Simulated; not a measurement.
# KMgH3: one candidate structure

Where does KMgH3 go from the start given, hexagonal perovskite (2H) type (P6_3/mmc, No. 194)?

Method: DFT PBE, scalar-relativistic, plane waves, PAW.

### 1 The structure to begin with

Symmetry: P6_3/mmc, No. 194, hexagonal system. Conventional cell: a = 5.624 Å, b = 5.624 Å, c = 4.805 Å, α = 90.00°, β = 90.00°, γ = 120.00°. K (site symmetry -6m2) is surrounded by 12 H at 2.82 to 3.02 Å. Around Mg (site symmetry -3m) lie 6 H at 1.86 Å. H (site symmetry mm2) has 2 Mg at 1.86 Å in its first shell of neighbours.

As a file:

```xyz
10
Lattice="5.6239 0.0000 0.0000 -2.8119 4.8704 0.0000 0.0000 0.0000 4.8048" Properties=species:S:1:pos:R:3 pbc="T T T"
K     0.0000    3.2469    3.6036
K     2.8119    1.6235    1.2012
Mg    0.0000    0.0000    2.4024
Mg    0.0000    0.0000    0.0000
H     0.0000    1.4222    1.2012
H     4.3922    0.7111    3.6036
H     2.8119    3.4482    3.6036
H    -1.5803    4.1593    1.2012
H     1.5803    4.1593    1.2012
H     1.2316    0.7111    3.6036
```

### 2 Probe: one point at the start

The input, input.yaml:

```yaml
crystal:
  lattice:
    - [5.6238614183, 0.0, 0.0]
    - [-2.8119307091, 4.8704068556, 0.0]
    - [0.0, 0.0, 4.8047554924]
  atoms:
    - { symbol: K, position: [0.3333333333, 0.6666666667, 0.75] }
    - { symbol: K, position: [0.6666666667, 0.3333333333, 0.25] }
    - { symbol: Mg, position: [0.0, 0.0, 0.5] }
    - { symbol: Mg, position: [0.0, 0.0, 0.0] }
    - { symbol: H, position: [0.146, 0.2919999999, 0.25] }
    - { symbol: H, position: [0.854, 0.146, 0.75] }
    - { symbol: H, position: [0.854, 0.7080000001, 0.75] }
    - { symbol: H, position: [0.146, 0.854, 0.25] }
    - { symbol: H, position: [0.7080000001, 0.854, 0.25] }
    - { symbol: H, position: [0.2919999999, 0.146, 0.75] }
basis:
  ecutwfc: 420
kpoints:
  mp_grid: { grid: [6, 6, 4] }
hamiltonian:
  xc: pbe
scf:
  occupations: { method: gaussian, width: 0.1 }
  lower_state_search: "off"
output:
  forces: true
  stress: true
  eigenvalues: true
```

Launch:

```bash
dft run input.yaml --threads 1 --pin off --max-ram 2560MiB --backend cpu --events-out ev --progress --plain --runs-dir out
```

The log of the run, shortened:

```text
[...]
SCF converged after 6 iterations
Free energy (F): -7019.881978 eV
[...]
E sigma→0 (E₀):  -7019.881978 eV
Fermi energy:    4.694609 eV
[...]
--- Forces (eV/Å), atoms counted from 1 ---
  atom   1  K     -0.00000000     0.00000000     0.00000000
  atom   2  K      0.00000000    -0.00000000     0.00000000
  atom   3  Mg    -0.00000000     0.00000000     0.00000000
  atom   4  Mg     0.00000000     0.00000000     0.00000000
  atom   5  H      0.00000000     0.54693466     0.00000000
  atom   6  H     -0.47365931     0.27346733     0.00000000
  atom   7  H     -0.00000000    -0.54693466     0.00000000
  atom   8  H      0.47365931    -0.27346733     0.00000000
[...]
--- Stress (GPa, compression-positive) ---
        5.026252       0.000000       0.000000
        0.000000       5.026252       0.000000
        0.000000       0.000000      11.444076
  P = ⅓ Tr σ = 7.1655 GPa (71.655 kbar)
--- Band table (eV; the first three rows and the last of 21) ---
[...]
```

Wall time 7.7 s (1 thread of Arm Neoverse N1, shared host); peak memory 0.38 GiB.

The probe gives pressure 7.2 GPa, largest force 0.55 eV/Å, gap on this mesh 3.68 eV. With stress or forces this large, a rough relaxation on a coarse mesh goes ahead of the careful one.

### 3 Coarse relaxation

input.yaml: that of step 2 with these lines changed.

```diff
@@ -29 +29,6 @@
   eigenvalues: true
+relax:
+  adjacent_minimum: "off"
+  f_tol: 0.04
+  max_steps: 70
+  cell: { stress_tol: 0.4 }
```

Launch:

```bash
dft run input.yaml --threads 1 --pin off --max-ram 2560MiB --backend cpu --events-out ev --progress --plain --runs-dir out
```

The log of the run:

```text
Warning: RAYON_NUM_THREADS=1 ignored (pool sized by the plan → 1); use --threads N
Engine: dft, aarch64-unknown-linux-gnu
Pseudopotentials: kind: paw
Pseudopotential: K, paw, valence charge 9, recommended cutoff 420 eV (normal), K.paw
Pseudopotential: Mg, paw, valence charge 10, recommended cutoff 420 eV (normal), Mg.paw
Pseudopotential: H, paw, valence charge 1, recommended cutoff 420 eV (normal), H.paw
Functional definition: PBE
  parameter kappa = 0.804
  parameter beta = 0.06672455060314922
  exchange = pbe_x(kappa = kappa, mu = beta*pi^2/3)
  correlation = pbe_c(beta = beta)
Crystal: 10 atoms, lattice volume = 131.605 Å³
Basis set: ecut = 420 eV, 2573 PW (Γ), exchange–correlation on 80×80×72 points (8 copies of the dense FFT grid, shifted against one another)
Bands: 32, of which v1, the nominal top of the filled ones, is band 22 counted from 1 (21 counted from 0)
Symmetry: 24 space group operations
Space group: P63/mmc (ITA 194), of the structure as read, at distance tolerance 5.1e-5 Å
k-points: 21 of 144
Non-local potential: K, projectors of the file, l = 0: 3, l = 1: 2, l = 2: 2
Non-local potential: Mg, projectors of the file, l = 0: 3, l = 1: 2, l = 2: 1
Non-local potential: H, projectors of the file, l = 0: 2, l = 1: 1
PAW form: soft (Blöchl's): semilocal exchange-correlation on the pseudo side does not see the compensation charge
PAW one-centre angular grid: K, 110 points (default); XC on 64 Gauss nodes
PAW one-centre angular grid: Mg, 110 points (default); XC on 64 Gauss nodes
PAW one-centre angular grid: H, 110 points (default); XC on 64 Gauss nodes
Initial density: superposition of atomic densities (neutral atoms: chi_scale 0, normalization atom), corrected by the library's trained network
Initial wavefunctions: pseudopotential atomic-orbital guess
Functional: x = pbe(κ = 0.804, μ = 0.2195149727645171), c = pbe(β = 0.06672455060314922)
SCF iter   1: F=—  HF=-7019.883073 eV  |F-HF|=—  |Δ(HF+E_count)|=         —  Δρ=1.15e-3  dr2=1.71e-3  ethr=1.77e-3  ⟨swp⟩=8.4  Hψ=3390  notcnv=0
preconditioner: auto → Resta (q_TF=auto, 2.273 Å⁻¹)  ε∞=2.3  [insulator: Δε(μ)=3.686 eV  Ē_g=13.991 eV  σ=0.100 eV  W_gap=1.00  n_scr=26 (ndim 8)  ℏωp=15.9 eV  f_vac=0.008  D(μ)=0.00/eV (n_scr^D=0)  ε∞_Penn≈2.3]
SCF iter   2: F=—  HF=-7019.881724 eV  |F-HF|=—  |Δ(HF+E_count)|=   1.35e-3  Δρ=5.81e-4  dr2=3.62e-4  ethr=3.89e-6  ⟨swp⟩=2.4  Hψ=1238  notcnv=0
SCF iter   3: F=—  HF=-7019.881973 eV  |F-HF|=—  |Δ(HF+E_count)|=   2.49e-4  Δρ=1.55e-4  dr2=1.64e-5  ethr=8.24e-7  ⟨swp⟩=2.3  Hψ=1010  notcnv=0
SCF iter   4: F=—  HF=-7019.881975 eV  |F-HF|=—  |Δ(HF+E_count)|=   2.43e-6  Δρ=5.37e-5  dr2=2.00e-6  ethr=3.73e-8  ⟨swp⟩=2.0  Hψ=1077  notcnv=0
iter 5 did not close the SCF: its close was put off for the readings that it lacked (scf_convergence_deferred on its scf_iter line)
SCF iter   5: F=-7019.881978 eV  HF=-7019.881978 eV  |F-HF|=1.46e-7  |Δ(HF+E_count)|=   2.75e-6  Δρ=7.09e-6  dr2=6.89e-8  ethr=4.53e-9  ⟨swp⟩=2.0  Hψ=1077  notcnv=0
SCF iter   6: F=-7019.881978 eV  HF=-7019.881978 eV  |F-HF|=2.75e-9  |Δ(HF+E_count)|=   1.64e-7  Δρ=2.03e-6  dr2=4.20e-9  ethr=1.57e-10  ⟨swp⟩=7.3  Hψ=2767  notcnv=0
SCF 1 converged in 6 iterations: F = -7019.881978 eV  dr2 = 4.20e-9
relax step   1: F+E_penalty+E_count = -7019.88197831 eV  Δ(F+E_penalty+E_count) = +0.000e0 eV  max|allowed force component| = 5.469e-1 eV/Å  Δτ_max = 0.0000 Å  P = +7.166 GPa  Ω = 131.605 Å³  (6 SCF iters, dr2 threshold 1.00e-7 eV, accepted)
Crystal: 10 atoms, lattice volume = 147.108 Å³
Basis set: ecut = 420 eV, 2861 PW (Γ), exchange–correlation on 80×80×72 points (8 copies of the dense FFT grid, shifted against one another)
Initial density: handed on by an earlier stage of this run
Initial wavefunctions: those handed on with the density
iter 1 solved again at ethr=3.72e-4 eV; its pass at ethr=3.10e-3 eV (dr2=1.64e-1 eV) is discarded
SCF iter   1: F=—  HF=-7020.407615 eV  |F-HF|=—  |Δ(HF+E_count)|=         —  Δρ=9.45e-3  dr2=1.64e-1  ethr=3.72e-4  ⟨swp⟩=1.9  Hψ=3668  notcnv=0
preconditioner: auto → Resta (q_TF=auto, 2.231 Å⁻¹)  ε∞=2.2  [insulator: Δε(μ)=3.284 eV  Ē_g=13.721 eV  σ=0.100 eV  W_gap=1.00  n_scr=26 (ndim 8)  ℏωp=15.0 eV  f_vac=0.035  D(μ)=0.00/eV (n_scr^D=0)  ε∞_Penn≈2.2]
SCF iter   2: F=—  HF=-7020.358687 eV  |F-HF|=—  |Δ(HF+E_count)|=   4.89e-2  Δρ=3.91e-3  dr2=3.07e-2  ethr=3.72e-4  ⟨swp⟩=2.0  Hψ=954  notcnv=0
SCF iter   3: F=—  HF=-7020.348793 eV  |F-HF|=—  |Δ(HF+E_count)|=   9.89e-3  Δρ=4.67e-4  dr2=2.34e-4  ethr=6.97e-5  ⟨swp⟩=2.0  Hψ=968  notcnv=0
SCF iter   4: F=—  HF=-7020.349063 eV  |F-HF|=—  |Δ(HF+E_count)|=   2.70e-4  Δρ=9.61e-5  dr2=1.09e-5  ethr=5.32e-7  ⟨swp⟩=2.0  Hψ=822  notcnv=0
SCF iter   5: F=-7020.349077 eV  HF=-7020.349076 eV  |F-HF|=6.11e-7  |Δ(HF+E_count)|=   1.36e-5  Δρ=1.35e-5  dr2=2.51e-7  ethr=2.27e-9  ⟨swp⟩=9.0  Hψ=3339  notcnv=0
SCF 2 converged in 5 iterations: F = -7020.349077 eV  dr2 = 2.51e-7
relax step   2: F+E_penalty+E_count = -7020.34907677 eV  Δ(F+E_penalty+E_count) = -4.671e-1 eV  max|allowed force component| = 4.145e-2 eV/Å  Δτ_max = 0.0231 Å  P = +1.864 GPa  Ω = 147.108 Å³  energy of the carried Pulay correction = -7.885e-3 eV  (5 SCF iters, dr2 threshold 1.00e-6 eV, accepted)
Crystal: 10 atoms, lattice volume = 155.906 Å³
Basis set: ecut = 420 eV, 3029 PW (Γ), exchange–correlation on 80×80×72 points (8 copies of the dense FFT grid, shifted against one another)
iter 1 solved again at ethr=5.42e-5 eV; its pass at ethr=3.10e-3 eV (dr2=2.39e-2 eV) is discarded
SCF iter   1: F=—  HF=-7020.420988 eV  |F-HF|=—  |Δ(HF+E_count)|=         —  Δρ=4.03e-3  dr2=2.43e-2  ethr=5.42e-5  ⟨swp⟩=2.1  Hψ=3791  notcnv=0
preconditioner: auto → Resta (q_TF=auto, 2.210 Å⁻¹)  ε∞=2.2  [insulator: Δε(μ)=3.264 eV  Ē_g=13.568 eV  σ=0.100 eV  W_gap=1.00  n_scr=26 (ndim 8)  ℏωp=14.6 eV  f_vac=0.039  D(μ)=0.00/eV (n_scr^D=0)  ε∞_Penn≈2.2]
SCF iter   2: F=—  HF=-7020.415080 eV  |F-HF|=—  |Δ(HF+E_count)|=   5.91e-3  Δρ=1.76e-3  dr2=4.84e-3  ethr=5.42e-5  ⟨swp⟩=2.0  Hψ=743  notcnv=0
SCF iter   3: F=—  HF=-7020.414084 eV  |F-HF|=—  |Δ(HF+E_count)|=   9.96e-4  Δρ=2.41e-4  dr2=8.05e-5  ethr=1.10e-5  ⟨swp⟩=2.0  Hψ=806  notcnv=0
SCF iter   4: F=—  HF=-7020.414171 eV  |F-HF|=—  |Δ(HF+E_count)|=   8.66e-5  Δρ=7.00e-5  dr2=6.94e-6  ethr=1.83e-7  ⟨swp⟩=2.0  Hψ=1092  notcnv=0
SCF iter   5: F=-7020.414176 eV  HF=-7020.414176 eV  |F-HF|=2.57e-7  |Δ(HF+E_count)|=   5.27e-6  Δρ=1.40e-5  dr2=2.28e-7  ethr=2.27e-9  ⟨swp⟩=8.3  Hψ=3283  notcnv=0
SCF 3 converged in 5 iterations: F = -7020.414176 eV  dr2 = 2.28e-7
relax step   3: F+E_penalty+E_count = -7020.41417628 eV  Δ(F+E_penalty+E_count) = -6.510e-2 eV  max|allowed force component| = 1.171e-1 eV/Å  Δτ_max = 0.0353 Å  P = +0.337 GPa  Ω = 155.906 Å³  energy of the carried Pulay correction = -1.198e-2 eV  (5 SCF iters, dr2 threshold 1.00e-6 eV, accepted)
Crystal: 10 atoms, lattice volume = 156.172 Å³
iter 1 solved again at ethr=1.54e-5 eV; its pass at ethr=3.10e-3 eV (dr2=6.76e-3 eV) is discarded
SCF iter   1: F=—  HF=-7020.424438 eV  |F-HF|=—  |Δ(HF+E_count)|=         —  Δρ=1.67e-3  dr2=6.54e-3  ethr=1.54e-5  ⟨swp⟩=2.1  Hψ=3185  notcnv=0
preconditioner: auto → Resta (q_TF=auto, 2.209 Å⁻¹)  ε∞=2.2  [insulator: Δε(μ)=3.356 eV  Ē_g=13.534 eV  σ=0.100 eV  W_gap=1.00  n_scr=26 (ndim 8)  ℏωp=14.6 eV  f_vac=0.024  D(μ)=0.00/eV (n_scr^D=0)  ε∞_Penn≈2.2]
SCF iter   2: F=—  HF=-7020.422682 eV  |F-HF|=—  |Δ(HF+E_count)|=   1.76e-3  Δρ=7.29e-4  dr2=1.04e-3  ethr=1.49e-5  ⟨swp⟩=2.0  Hψ=758  notcnv=0
SCF iter   3: F=—  HF=-7020.422401 eV  |F-HF|=—  |Δ(HF+E_count)|=   2.81e-4  Δρ=6.82e-5  dr2=3.76e-6  ethr=2.36e-6  ⟨swp⟩=2.0  Hψ=871  notcnv=0
SCF iter   4: F=—  HF=-7020.422443 eV  |F-HF|=—  |Δ(HF+E_count)|=   4.13e-5  Δρ=1.88e-5  dr2=4.14e-7  ethr=1.95e-9  ⟨swp⟩=7.5  Hψ=3220  notcnv=0
SCF iter   5: F=-7020.422443 eV  HF=-7020.422443 eV  |F-HF|=1.16e-8  |Δ(HF+E_count)|=   1.65e-7  Δρ=2.75e-6  dr2=1.05e-8  ethr=9.42e-10  ⟨swp⟩=2.0  Hψ=2296  notcnv=0
SCF 4 converged in 5 iterations: F = -7020.422443 eV  dr2 = 1.05e-8
relax step   4: F+E_penalty+E_count = -7020.42244286 eV  Δ(F+E_penalty+E_count) = -8.267e-3 eV  max|allowed force component| = 7.088e-3 eV/Å  Δτ_max = 0.0204 Å  P = -0.015 GPa  Ω = 156.172 Å³  energy of the carried Pulay correction = -1.210e-2 eV  (5 SCF iters, dr2 threshold 8.57e-7 eV, accepted)
Initial wavefunctions: pseudopotential atomic-orbital guess (no wavefunctions were taken with the density)
iter 1 solved again at ethr=2.59e-7 eV; its pass at ethr=3.10e-3 eV (dr2=1.14e-4 eV) is discarded
SCF iter   1: F=—  HF=-7020.434251 eV  |F-HF|=—  |Δ(HF+E_count)|=         —  Δρ=5.84e-4  dr2=4.55e-5  ethr=2.59e-7  ⟨swp⟩=3.0  Hψ=5154  notcnv=0
preconditioner: auto → Resta (q_TF=auto, 2.209 Å⁻¹)  ε∞=2.2  [insulator: Δε(μ)=3.363 eV  Ē_g=13.535 eV  σ=0.100 eV  W_gap=1.00  n_scr=26 (ndim 8)  ℏωp=14.6 eV  f_vac=0.024  D(μ)=0.00/eV (n_scr^D=0)  ε∞_Penn≈2.2]
SCF iter   2: F=—  HF=-7020.439150 eV  |F-HF|=—  |Δ(HF+E_count)|=   4.90e-3  Δρ=2.95e-4  dr2=9.62e-6  ethr=1.03e-7  ⟨swp⟩=2.0  Hψ=798  notcnv=0
SCF iter   3: F=—  HF=-7020.440793 eV  |F-HF|=—  |Δ(HF+E_count)|=   1.64e-3  Δρ=2.92e-5  dr2=1.24e-7  ethr=2.19e-8  ⟨swp⟩=2.0  Hψ=872  notcnv=0
SCF iter   4: F=—  HF=-7020.440804 eV  |F-HF|=—  |Δ(HF+E_count)|=   1.16e-5  Δρ=1.75e-6  dr2=2.14e-9  ethr=1.45e-11  ⟨swp⟩=5.3  Hψ=3017  notcnv=0
SCF iter   5: F=-7020.440804 eV  HF=-7020.440804 eV  |F-HF|=1.42e-9  |Δ(HF+E_count)|=   2.71e-8  Δρ=2.83e-7  dr2=1.11e-10  ethr=4.87e-12  ⟨swp⟩=2.0  Hψ=1949  notcnv=0
SCF 5 converged in 5 iterations: F = -7020.440804 eV  dr2 = 1.11e-10
relax step   5: F+E_penalty+E_count = -7020.44080416 eV  Δ(F+E_penalty+E_count) = -1.836e-2 eV  max|allowed force component| = 8.095e-3 eV/Å  Δτ_max = 0.0000 Å  P = +0.070 GPa  Ω = 156.172 Å³  stress off target by 7.97e-2 GPa  SCF on the basis re-selected at this cell (its energy is not comparable with the rows above)  (5 SCF iters)
basis re-selected at this cell: Δ(F+E_penalty+E_count) = -1.836e-2 eV, ΔP = +0.085 GPa vs the last step (what re-selecting the basis moved, of the pressure what is left beyond the Pulay correction that the steps carried, after the strain that the cell walked since its last selection, with what the two solves' SCF thresholds leave and, on support functions, any second-order correction that the steps lacked; it is no measure of the basis error at this ecutwfc). This SCF's stress stands 7.97e-2 GPa from its target on what of the cell is left free (relax.cell.stress_tol is 4.00e-1 GPa) and its largest allowed force component is 8.10e-3 eV/Å (relax.f_tol is 4.00e-2 eV/Å): within both
SCF converged after 5 iterations
Free energy (F): -7020.440804 eV
Harris-Foulkes:  -7020.440804 eV  (|F-HF|=1.42e-9)
Internal energy: -7020.440804 eV  (E = F + TS)
E sigma→0 (E₀):  -7020.440804 eV
Fermi energy:    3.472372 eV
--- Per-component energies (eV) ---
  E_band       = -1001.538782
  E_kinetic    = 741.450326
  E_local      = -5128.440336  (includes V_loc(G=0)·N_el)
  E_nonlocal   = 223.471079
  E_hartree    = 1876.334573
  E_xc         = -383.443176
  E_vxc        = -475.710455  (∫ρ·V_xc dr)
  E_paw        = -2150.159636  (= ΣΔE_a)
  E_vpaw       = -114.971354  (= ΣTr[D̂ρ^β])
  E_aug_tail   = -0.007301  (compensation charges beyond the density's cutoff)
  E_ewald      = -2199.646335
  E_smearing   = -0.000000  (= −TS)
  E_closure    = -0.000000  (closes the sum)
  Σ components = -7020.440804   (vs F -7020.440804, Δ=0.00e0)
--- Forces (eV/Å), atoms counted from 1 ---
  atom   1  K      0.00000000     0.00000000     0.00000000
  atom   2  K     -0.00000000    -0.00000000     0.00000000
  atom   3  Mg     0.00000000     0.00000000     0.00000000
  atom   4  Mg     0.00000000     0.00000000     0.00000000
  atom   5  H     -0.00000000    -0.00809515     0.00000000
  atom   6  H      0.00701060    -0.00404757     0.00000000
  atom   7  H      0.00000000     0.00809515     0.00000000
  atom   8  H     -0.00701060     0.00404757     0.00000000
  atom   9  H      0.00701060     0.00404757     0.00000000
  atom  10  H     -0.00701060    -0.00404757     0.00000000
  max |Σ_I F_I| component: 2.60e-18 eV/Å
--- Stress (GPa, compression-positive) ---
        0.079741       0.000000       0.000000
        0.000000       0.079741       0.000000
        0.000000       0.000000       0.051106
  P = ⅓ Tr σ = 0.0702 GPa (0.702 kbar)
--- Band table (eV; the first three rows and the last of 21) ---
  k-point 0: bands = ["-72.1163", "-72.1011", "-38.9384", "-38.8688", "-38.8688", "-38.8525", "-38.8525", "-38.7966", "-27.5910", "-27.5771", "-11.1259", "-11.1082", "-11.1082", "-11.0462", "-11.0462", "-11.0439", "-3.5278", "-0.5731", "0.0368", "0.0368", "1.6012", "1.6012", "5.1671", "5.2263", "7.0091", "7.7184", "7.7184", "8.2027", "8.2027", "8.3731", "8.3731", "10.3107"]
  k-point 1: bands = ["-72.1140", "-72.1033", "-38.9178", "-38.8664", "-38.8664", "-38.8549", "-38.8549", "-38.8175", "-27.5888", "-27.5790", "-11.1219", "-11.0982", "-11.0982", "-11.0642", "-11.0544", "-11.0544", "-3.2164", "-1.2200", "0.2114", "0.2114", "1.2967", "1.2967", "5.6251", "6.0937", "7.1864", "7.3435", "7.3435", "7.9057", "7.9057", "9.1120", "9.1120", "10.5497"]
  k-point 2: bands = ["-72.1087", "-72.1087", "-38.8678", "-38.8678", "-38.8607", "-38.8607", "-38.8607", "-38.8607", "-27.5837", "-27.5837", "-11.1011", "-11.1011", "-11.0754", "-11.0754", "-11.0754", "-11.0754", "-2.3563", "-2.3563", "0.6931", "0.6931", "0.6931", "0.6931", "6.6104", "6.6104", "7.3935", "7.3935", "7.3935", "7.3935", "8.1444", "8.1444", "10.0634", "10.0634"]
  k-point 20: bands = ["-72.1087", "-72.1087", "-38.8678", "-38.8678", "-38.8607", "-38.8607", "-38.8607", "-38.8607", "-27.5835", "-27.5835", "-11.1472", "-11.1472", "-11.0874", "-11.0874", "-11.0353", "-11.0353", "-1.9802", "-1.9802", "0.2342", "0.2342", "0.5532", "0.5532", "6.5724", "6.5724", "7.3316", "7.3316", "7.8486", "7.8486", "9.3175", "9.3175", "9.7323", "9.7323"]
--- Relaxed structure (4 steps of the walk, 4 accepted, 1 SCFs on fresh bases) ---
  F+E_penalty+E_count = -7020.44080416 eV   max|allowed force component| = 8.095e-3 eV/Å   (the final SCF, on the basis selected at the relaxed cell)
  cell:  # Å, volume = 156.1721 Å³
    - [5.8845033430721285, -3.0205457793403435e-11, 0.0]
    - [-2.942251671509906, 5.096129383770022, 0.0]
    - [0.0, 0.0, 5.207785950040563]
  atoms:
    - { symbol: K, position: [0.3333333333333333, 0.6666666666666667, 0.75] }
    - { symbol: K, position: [0.6666666666666667, 0.3333333333333333, 0.25] }
    - { symbol: Mg, position: [-5.34264444652548e-20, -1.0685288893146103e-19, 0.5] }
    - { symbol: Mg, position: [-5.3426444465255284e-20, -1.0685288893146099e-19, 0.0] }
    - { symbol: H, position: [0.1468458661118863, 0.2936917322237727, 0.25] }
    - { symbol: H, position: [0.8531541338881135, 0.1468458661118863, 0.75] }
    - { symbol: H, position: [0.8531541338881137, 0.7063082677762275, 0.75] }
    - { symbol: H, position: [0.14684586611188638, 0.8531541338881138, 0.25] }
    - { symbol: H, position: [0.7063082677762273, 0.8531541338881138, 0.25] }
    - { symbol: H, position: [0.2936917322237727, 0.14684586611188633, 0.75] }
```

Run time: 47 s. Hardware: 1 thread of Arm Neoverse N1, shared host; peak memory 0.4 GiB.

The steps of the relaxation:

```csv
step,E - E(step 1) (eV/cell),largest force component (eV/Å),pressure (GPa),volume (Å³)
1,0.0000,0.5469,7.17,131.60
2,-0.4671,0.0415,1.86,147.11
3,-0.5322,0.1171,0.34,155.91
4,-0.5405,0.0071,-0.02,156.17
5,-0.5588,0.0081,0.07,156.17
```

Step 1 is the start. Step 5 repeats the geometry before it on a plane-wave basis chosen anew for that cell, so its energy need not be comparable with the rows above.

|  | before | after | change |
| --- | --- | --- | --- |
| a (Å) | 5.624 | 5.885 | +4.6 % |
| b (Å) | 5.624 | 5.885 | +4.6 % |
| c (Å) | 4.805 | 5.208 | +8.4 % |
| volume (Å³/atom) | 13.16 | 15.62 | +18.7 % |
| shortest distance (Å) | 1.862 | 1.984 | +6.6 % |
| space group (0.01 Å) | P6_3/mmc | P6_3/mmc | same |

The run keeps the 24 symmetry operations of the start, so it could not have lowered the symmetry.

[end of part 1 of 2]
